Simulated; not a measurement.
# LaBi (rocksalt type): Wannier functions and tight-binding models, part 4 of 4

Where do the localised orbitals of LaBi (rocksalt type) sit, how far are they spread, and how do the settings change that? The runs, in order: PBE, anion s p, 4×4×4; PBE, anion s p, 6×6×6; PBE, anion p, 4×4×4; PBE, metal d and anion p, 4×4×4; PBE, metal d and anion p, disentangled, 4×4×4; PBE, metal d, 4×4×4; r2SCAN, anion s p, 4×4×4; r2SCAN, metal d and anion p, disentangled, 4×4×4; r2SCAN, anion p, 4×4×4 (level, trial orbitals, Wannier mesh).

Plane waves, PAW; no spin-orbit coupling unless a run is so named.

## Step 9: r2SCAN, metal d and anion p, disentangled, 4×4×4

File input.yaml:

```yaml
crystal:
  lattice:
    - [0.0, 3.3299842828, 3.3299842828]
    - [3.3299842828, 0.0, 3.3299842828]
    - [3.3299842828, 3.3299842828, 0.0]
  atoms:
    - { symbol: La, position: [0.0, 0.0, 0.0] }
    - { symbol: Bi, position: [0.5, 0.5, 0.5] }
kpoints:
  mp_grid: { grid: [6, 6, 6] }
  band_path:
    path:
      - [[0.0, 0.0, 0.0], [0.5, -7.65074486871e-36, 0.5], [0.625, 0.25, 0.625]]
      - [[0.375, 0.375, 0.75], [0.0, 0.0, 0.0], [0.5, 0.5, 0.5], [0.5, 0.25, 0.75], [0.5, -7.65074486871e-36, 0.5]]
    npoints: 10
hamiltonian:
  xc: r2scan
scf:
  occupations: { method: fermi_dirac, width: 0.02 }
  n_extra_bands: 8
output:
  forces: false
  stress: false
  eigenvalues: true
  wannier:
    kmesh: [4, 4, 4]
    projections: [{ species: La, l: d, shell: 5 }, { species: Bi, l: p, shell: 6 }]
    minimise: true
    write_hr: true
    conv_tol: 1.0e-08
    max_iter: 3000
    disentanglement: { window: [-0.1, 18.9], frozen_window: [3.9, 10.9] }
  write_density: true
  write_potential: true
  elf: true
  volumetric_format: npy
```

Command:

```bash
dft run input.yaml --threads 4 --pin off --max-ram 3686MiB --backend cpu --events-out ev --progress --plain --runs-dir out
```

Output:

```text
Warning: RAYON_NUM_THREADS=4 ignored (pool sized by the plan → 4); use --threads N
La: projections on atomic orbitals take those of the free atom [Kr 4d10] 4f0 5s2 5p6 5d1 6s2, of charge +0.00 (hamiltonian.pseudopotentials.projection_atoms); the dataset's partial waves leave at most 1.9e-5 of an orbital's norm unspanned inside its sphere
scf.n_extra_bands = 8 over 13 filled bands (N_el = 26.0): the run solves 21 bands
Engine: dft, aarch64-unknown-linux-gnu
Pseudopotentials: kind: paw
Pseudopotential: La, paw, valence charge 11, recommended cutoff 500 eV (meta_gga), La.paw
Pseudopotential: Bi, paw, valence charge 15, recommended cutoff 500 eV (meta_gga), Bi.paw
Functional definition: r2SCAN
  parameter k0 = 0.174
  parameter k1 = 0.065
  parameter a1 = 4.9479
  exchange = r2scan_x(k0 = k0, k1 = k1, a1 = a1)
  correlation = r2scan_c
Crystal: 2 atoms, lattice volume = 73.851 Å³
Basis set: ecut = 500 eV, 1893 PW (Γ), exchange–correlation on 144×144×144 points (64 copies of the dense FFT grid, shifted against one another)
Bands: 21, of which v1, the nominal top of the filled ones, is band 13 counted from 1 (12 counted from 0)
Symmetry: 48 space group operations
Space group: Fm-3m (ITA 225), of the structure as read, at distance tolerance 4.2e-5 Å
k-points: 16 of 216
Non-local potential: La, projectors of the file, l = 0: 3, l = 1: 2, l = 2: 2, l = 3: 3
Non-local potential: Bi, projectors of the file, l = 0: 2, l = 1: 2, l = 2: 2, l = 3: 2
PAW form: soft (Blöchl's): semilocal exchange-correlation on the pseudo side does not see the compensation charge
PAW frozen core: La, regenerated for the run's functional (the file was generated under x = pbe(κ = 0.804, μ = 0.2195149727645171), c = pbe(β = 0.06672455060314922))
PAW frozen core: Bi, regenerated for the run's functional (the file was generated under x = pbe(κ = 0.804, μ = 0.2195149727645171), c = pbe(β = 0.06672455060314922))
PAW one-centre angular grid: La, 974 points (default); XC on 160 Gauss nodes
PAW one-centre angular grid: Bi, 590 points (default); XC on 160 Gauss nodes
Initial density: superposition of atomic densities (neutral atoms: chi_scale 0, normalization atom), corrected by the library's trained network
Initial wavefunctions: pseudopotential atomic-orbital guess
Functional: x = r2scan, c = r2scan; τ floored in thin density (d = 2e-4 eV/Å³)
SCF iter   1: F=—  HF=-18678.341059 eV  |F-HF|=—  |Δ(HF+E_count)|=         —  Δρ=8.24e-3  dr2=1.11e-1  dr2_τ=5.35e-3  ethr=1.77e-3  ⟨swp⟩=5.6  Hψ=1385  notcnv=0
preconditioner: auto → none  [insulator: Δε(μ)=0.189 eV  Ē_g=6.411 eV  σ=0.020 eV  W_gap=0.98  n_scr=14 (ndim 8)  ℏωp=12.2 eV  f_vac=0.000  D(μ)=0.02/eV (n_scr^D=0)  ε∞_Penn≈4.6]
SCF iter   2: F=—  HF=-18678.353584 eV  |F-HF|=—  |Δ(HF+E_count)|=   1.25e-2  Δρ=2.63e-3  dr2=9.45e-3  dr2_τ=1.68e-3  ethr=4.28e-4  ⟨swp⟩=3.0  Hψ=771  notcnv=0  defer=21
SCF iter   3: F=—  HF=-18678.351308 eV  |F-HF|=—  |Δ(HF+E_count)|=   2.28e-3  Δρ=1.23e-3  dr2=6.88e-4  dr2_τ=4.15e-5  ethr=3.63e-5  ⟨swp⟩=3.1  Hψ=669  notcnv=0  defer=21
SCF iter   4: F=—  HF=-18678.352008 eV  |F-HF|=—  |Δ(HF+E_count)|=   7.01e-4  Δρ=2.24e-4  dr2=8.84e-5  dr2_τ=1.30e-6  ethr=2.65e-6  ⟨swp⟩=2.1  Hψ=590  notcnv=0  defer=21
SCF iter   5: F=—  HF=-18678.352005 eV  |F-HF|=—  |Δ(HF+E_count)|=   2.99e-6  Δρ=6.90e-5  dr2=7.18e-6  dr2_τ=5.29e-8  ethr=3.40e-7  ⟨swp⟩=2.0  Hψ=525  notcnv=0  defer=21
SCF iter   6: F=—  HF=-18678.352003 eV  |F-HF|=—  |Δ(HF+E_count)|=   1.73e-6  Δρ=2.96e-5  dr2=1.17e-6  dr2_τ=2.27e-8  ethr=2.76e-8  ⟨swp⟩=2.0  Hψ=524  notcnv=0  defer=21
SCF iter   7: F=-18678.352003 eV  HF=-18678.352003 eV  |F-HF|=5.60e-8  |Δ(HF+E_count)|=   1.72e-7  Δρ=8.05e-6  dr2=8.72e-8  dr2_τ=7.10e-10  ethr=3.85e-10  ⟨swp⟩=7.4  Hψ=1235  notcnv=0
SCF 1 converged in 7 iterations: F = -18678.352003 eV  dr2 = 8.72e-8
NSCF: frozen V_eff on 62 k-points
NSCF: frozen V_eff on 11 k-points
the Wannier pass solved 11 of the 64 points of its mesh, and has the states at the others by symmetry: states obtained by the crystal's operations at points that were solved too leave a residual of 6.76e-13 eV (read by the count's bands and the next), within 6.67e-6 eV
NSCF: frozen V_eff on 11 k-points
the Wannier pass solved 11 of the 64 points of its mesh, and has the states at the others by symmetry: states obtained by the crystal's operations at points that were solved too leave a residual of 3.54e-13 eV (read by the count's bands and the next), within 6.67e-6 eV
NSCF: frozen V_eff on 11 k-points
the Wannier pass solved 11 of the 64 points of its mesh, and has the states at the others by symmetry: states obtained by the crystal's operations at points that were solved too leave a residual of 4.48e-13 eV (read by the count's bands and the next), within 6.67e-6 eV
SCF converged after 7 iterations
Free energy (F): -18678.352003 eV
Harris-Foulkes:  -18678.352003 eV  (|F-HF|=5.60e-8)
Internal energy: -18678.351920 eV  (E = F + TS)
E sigma→0 (E₀):  -18678.351962 eV
Entropy (-TS):   -0.000083 eV (-0.041 meV/atom)
Fermi energy:    9.817682 eV
--- Per-component energies (eV) ---
  E_band       = -171.310074
  E_kinetic    = 493.592978
  E_local      = -1983.562161  (includes V_loc(G=0)·N_el)
  E_nonlocal   = 652.687914
  E_hartree    = 661.217789
  E_xc         = -271.903834
  E_vxc        = -315.104057  (∫ρ·V_xc dr)
  E_paw        = -16127.614472  (= ΣΔE_a)
  E_vpaw       = -360.123759  (= ΣTr[D̂ρ^β])
  E_aug_tail   = -0.000242  (compensation charges beyond the density's cutoff)
  E_vtau       = 18.763644  (kinetic-family band-sum trace: ∫τ·v_τ [+ j·A + Jᵃ·Aᵃ] dr)
  E_ewald      = -2103.713952
  E_core_change = 0.944060  (= ΣΔE_core)
  E_smearing   = -0.000083  (= −TS)
  E_closure    = -0.000000  (closes the sum)
  Σ components = -18678.352003   (vs F -18678.352003, Δ=0.00e0)
--- Band table (eV; the first three rows and the last of 16) ---
  k-point 0: bands = ["-24.2977", "-12.5561", "-12.5561", "-12.5051", "-12.5051", "-12.5051", "-7.4897", "-7.4897", "-7.4897", "-1.0512", "9.9037", "9.9037", "9.9037", "11.1571", "11.1571", "11.1571", "11.7182", "11.8027", "11.8027", "12.0537", "12.0537"]
  k-point 1: bands = ["-24.2942", "-12.5607", "-12.5607", "-12.5050", "-12.5037", "-12.5037", "-7.5670", "-7.4808", "-7.4808", "-0.8220", "8.5972", "9.1617", "9.1617", "11.1967", "11.4079", "11.4079", "11.8932", "11.9311", "11.9311", "12.0565", "12.1375"]
  k-point 2: bands = ["-24.2871", "-12.5702", "-12.5702", "-12.5049", "-12.5007", "-12.5007", "-7.7123", "-7.4627", "-7.4627", "-0.3325", "7.0459", "8.3099", "8.3099", "11.4140", "11.7494", "11.7494", "11.9730", "11.9730", "12.0008", "12.0621", "12.5036"]
  k-point 15: bands = ["-24.2811", "-12.5620", "-12.5462", "-12.5055", "-12.4981", "-12.4941", "-7.6465", "-7.5913", "-7.5624", "-0.4659", "8.0464", "8.1649", "8.4669", "10.9953", "11.7674", "11.8903", "11.9172", "11.9506", "12.0083", "12.0660", "12.5437"]
Wannier search: line search 1 of at most 3000: gauge-dependent spread (as the search counts it) 1.9590191 Å², largest recent change 4.7e-1 Å² and fall left 1.6e-3 Å² against conv_tol 1.0e-8 Å², 0 stops escaped
```

It took 5.4 s on 4 threads of Arm Neoverse V2, shared host; peak memory 0.53 GiB.

The windows are typed on the program's own energy scale, on which the last band filled by count tops at 9.90 eV (the bands overlap, so it is not filled everywhere).

The head of wannier.spreads.toml:

```toml
omega_i_ang2 = 25.737495046282845
omega_d_ang2 = 0.000000000000000000000000003905399983957065
omega_od_ang2 = 1.8556610283969723
omega_total_ang2 = 27.59315607467982
least_projectability = 0.4220799748067304
b_vectors_match_mmn = true
n_iter = 28
converged = true
rejected_fitted_steps = 2
dis_converged = true
dis_n_iter = 51
dis_n_moved = 0
dis_level_miss = 0.017820366064094942
```

The functions (centres in Å, on-site energies from the highest level of the last filled band):

| n | x | y | z | spread (Å²) | on-site (eV) | nearest atoms | distance (Å) |
| --- | --- | --- | --- | --- | --- | --- | --- |
| 1 | 0.000 | 0.000 | 0.000 | 3.099 | 3.217 | La1 | 0.00 |
| 2 | 0.000 | 0.000 | 0.000 | 3.520 | 2.148 | La1 | 0.00 |
| 3 | 0.000 | 0.000 | 0.000 | 3.520 | 2.148 | La1 | 0.00 |
| 4 | 0.000 | 0.000 | 0.000 | 3.100 | 3.218 | La1 | 0.00 |
| 5 | 0.000 | 0.000 | 0.000 | 3.520 | 2.148 | La1 | 0.00 |
| 6 | 3.330 | 3.330 | 3.330 | 3.611 | -0.516 | Bi2 | 0.00 |
| 7 | 3.330 | 3.330 | 3.330 | 3.611 | -0.516 | Bi2 | 0.00 |
| 8 | 3.330 | 3.330 | 3.330 | 3.611 | -0.516 | Bi2 | 0.00 |

Along the path each interpolated band stays within 0.15, 0.10, 0.08, 0.31, 0.96, 1.34, 4.26, 4.26 eV of the nearest computed level, from the lowest band up; bands outside the frozen window needn't match, and between the mesh's points a coarse mesh lets the others stray too.

Misses of an eV or more mean that the model does not follow those bands.

## Step 10: r2SCAN, anion p, 4×4×4

Edit input.yaml of step 9 so:

```diff
@@ -19,3 +19,3 @@
   occupations: { method: fermi_dirac, width: 0.02 }
-  n_extra_bands: 8
+  n_extra_bands: 6
 output:
@@ -26,3 +26,3 @@
     kmesh: [4, 4, 4]
-    projections: [{ species: La, l: d, shell: 5 }, { species: Bi, l: p, shell: 6 }]
+    projections: [{ species: Bi, l: p, shell: 6 }]
     minimise: true
@@ -31,3 +31,2 @@
     max_iter: 3000
-    disentanglement: { window: [-0.1, 18.9], frozen_window: [3.9, 10.9] }
   write_density: true
```

Command:

```bash
dft run input.yaml --threads 4 --pin off --max-ram 3686MiB --backend cpu --events-out ev --progress --plain --runs-dir out
```

Output, shortened:

```text
Warning: RAYON_NUM_THREADS=4 ignored (pool sized by the plan → 4); use --threads N
La: projections on atomic orbitals take those of the free atom [Kr 4d10] 4f0 5s2 5p6 5d1 6s2, of charge +0.00 (hamiltonian.pseudopotentials.projection_atoms); the dataset's partial waves leave at most 1.9e-5 of an orbital's norm unspanned inside its sphere
scf.n_extra_bands = 6 over 13 filled bands (N_el = 26.0): the run solves 19 bands
[...]
[... 1 set-up line as earlier in the session ...]
[...]
Fermi energy:    9.817668 eV
[...]
--- Band table (eV; the first three rows and the last of 16) ---
  k-point 0: bands = ["-24.2979", "-12.5561", "-12.5561", "-12.5051", "-12.5051", "-12.5051", "-7.4899", "-7.4899", "-7.4899", "-1.0512", "9.9037", "9.9037", "9.9037", "11.1571", "11.1571", "11.1571", "11.7180", "11.8026", "11.8026"]
[...]
Wannier search: line search 1 of at most 3000: gauge-dependent spread (as the search counts it) 0.3804210 Å², largest recent change 2.2e-4 Å² and fall left 2.6e-14 Å² against conv_tol 1.0e-8 Å², 0 stops escaped
```

Run time: 2.7 s. Hardware: 4 threads of Arm Neoverse V2, shared host; peak memory 0.51 GiB.

wannier.win names the bands that the functions span: 11-13 (counted from 1; 13 are filled by count, though the bands overlap).

The head of wannier.spreads.toml:

```toml
omega_i_ang2 = 12.603756666316375
omega_d_ang2 = 0.000000000000000000021656756609590137
omega_od_ang2 = 0.34388004930265126
omega_total_ang2 = 12.947636715619026
least_projectability = 0.7710371191245097
b_vectors_match_mmn = true
n_iter = 32
converged = true
rejected_fitted_steps = 0
```

The functions (centres in Å, on-site energies from the highest level of the last filled band):

| n | x | y | z | spread (Å²) | on-site (eV) | nearest atoms | distance (Å) |
| --- | --- | --- | --- | --- | --- | --- | --- |
| 1 | 3.330 | 3.330 | 3.330 | 4.316 | -1.770 | Bi2 | 0.00 |
| 2 | 3.330 | 3.330 | 3.330 | 4.316 | -1.770 | Bi2 | 0.00 |
| 3 | 3.330 | 3.330 | 3.330 | 4.316 | -1.770 | Bi2 | 0.00 |

Along the path each interpolated band stays within 0.19, 0.16, 0.16 eV of the nearest computed level, from the lowest band up.

## Step 11: Comparison

| run | functions | total spread (Å²) | invariant part (Å²) | mean spread (Å²) | largest miss of a band (eV) | time |
| --- | --- | --- | --- | --- | --- | --- |
| PBE, anion s p, 4×4×4 | 4 | 14.109 | 12.186 | 3.527 | 0.22 | 1.5 s |
| PBE, anion s p, 6×6×6 | 4 | 16.243 | 14.150 | 4.061 | 0.12 | 2 s |
| PBE, anion p, 4×4×4 | 3 | 13.467 | 13.085 | 4.489 | 0.21 | 1.4 s |
| PBE, metal d and anion p, 4×4×4 | 8 | 33.346 | 30.833 | 4.168 | 5.19 | 2.8 s |
| PBE, metal d and anion p, disentangled, 4×4×4 | 8 | 29.561 | 27.613 | 3.695 | 4.20 | 3.3 s |
| PBE, metal d, 4×4×4 | 5 | 26.147 | 25.005 | 5.229 | 2.03 | 3.1 s |
| r2SCAN, anion s p, 4×4×4 | 4 | 13.549 | 11.636 | 3.387 | 0.19 | 2.7 s |
| r2SCAN, metal d and anion p, disentangled, 4×4×4 | 8 | 27.593 | 25.737 | 3.449 | 4.26 | 5.4 s |
| r2SCAN, anion p, 4×4×4 | 3 | 12.948 | 12.604 | 4.316 | 0.19 | 2.7 s |

## Step 12: Summary of results

This closing draws on all 4 parts.

| quantity | value |
| --- | --- |
| total spread, PBE, anion s p, 4×4×4 | 14.11 Å² over 4 functions |
| total spread, PBE, anion s p, 6×6×6 | 16.24 Å² over 4 functions |
| total spread, PBE, anion p, 4×4×4 | 13.47 Å² over 3 functions |
| total spread, PBE, metal d and anion p, 4×4×4 | 33.35 Å² over 8 functions |
| total spread, PBE, metal d and anion p, disentangled, 4×4×4 | 29.56 Å² over 8 functions |
| total spread, PBE, metal d, 4×4×4 | 26.15 Å² over 5 functions |
| total spread, r2SCAN, anion s p, 4×4×4 | 13.55 Å² over 4 functions |
| total spread, r2SCAN, metal d and anion p, disentangled, 4×4×4 | 27.59 Å² over 8 functions |
| total spread, r2SCAN, anion p, 4×4×4 | 12.95 Å² over 3 functions |
| centres of the first set | 0.68 Å from the nearest atom |

**Reading.** With PBE, anion s p, 4×4×4 the 4 functions move off the atoms, with a mean spread of 3.53 Å²; 86 % of the total is gauge invariant. The total spread goes from 14.11 Å² on 4×4×4 to 16.24 Å² on 6×6×6: finite differences in k understate it on coarse meshes, while the largest miss of a band goes from 0.22 to 0.12 eV. On one set and mesh the functional gives 14.11 (PBE), 13.55 (r2SCAN) Å². The disentangled models miss some band by up to 4.3 eV, which may lie outside their frozen windows.
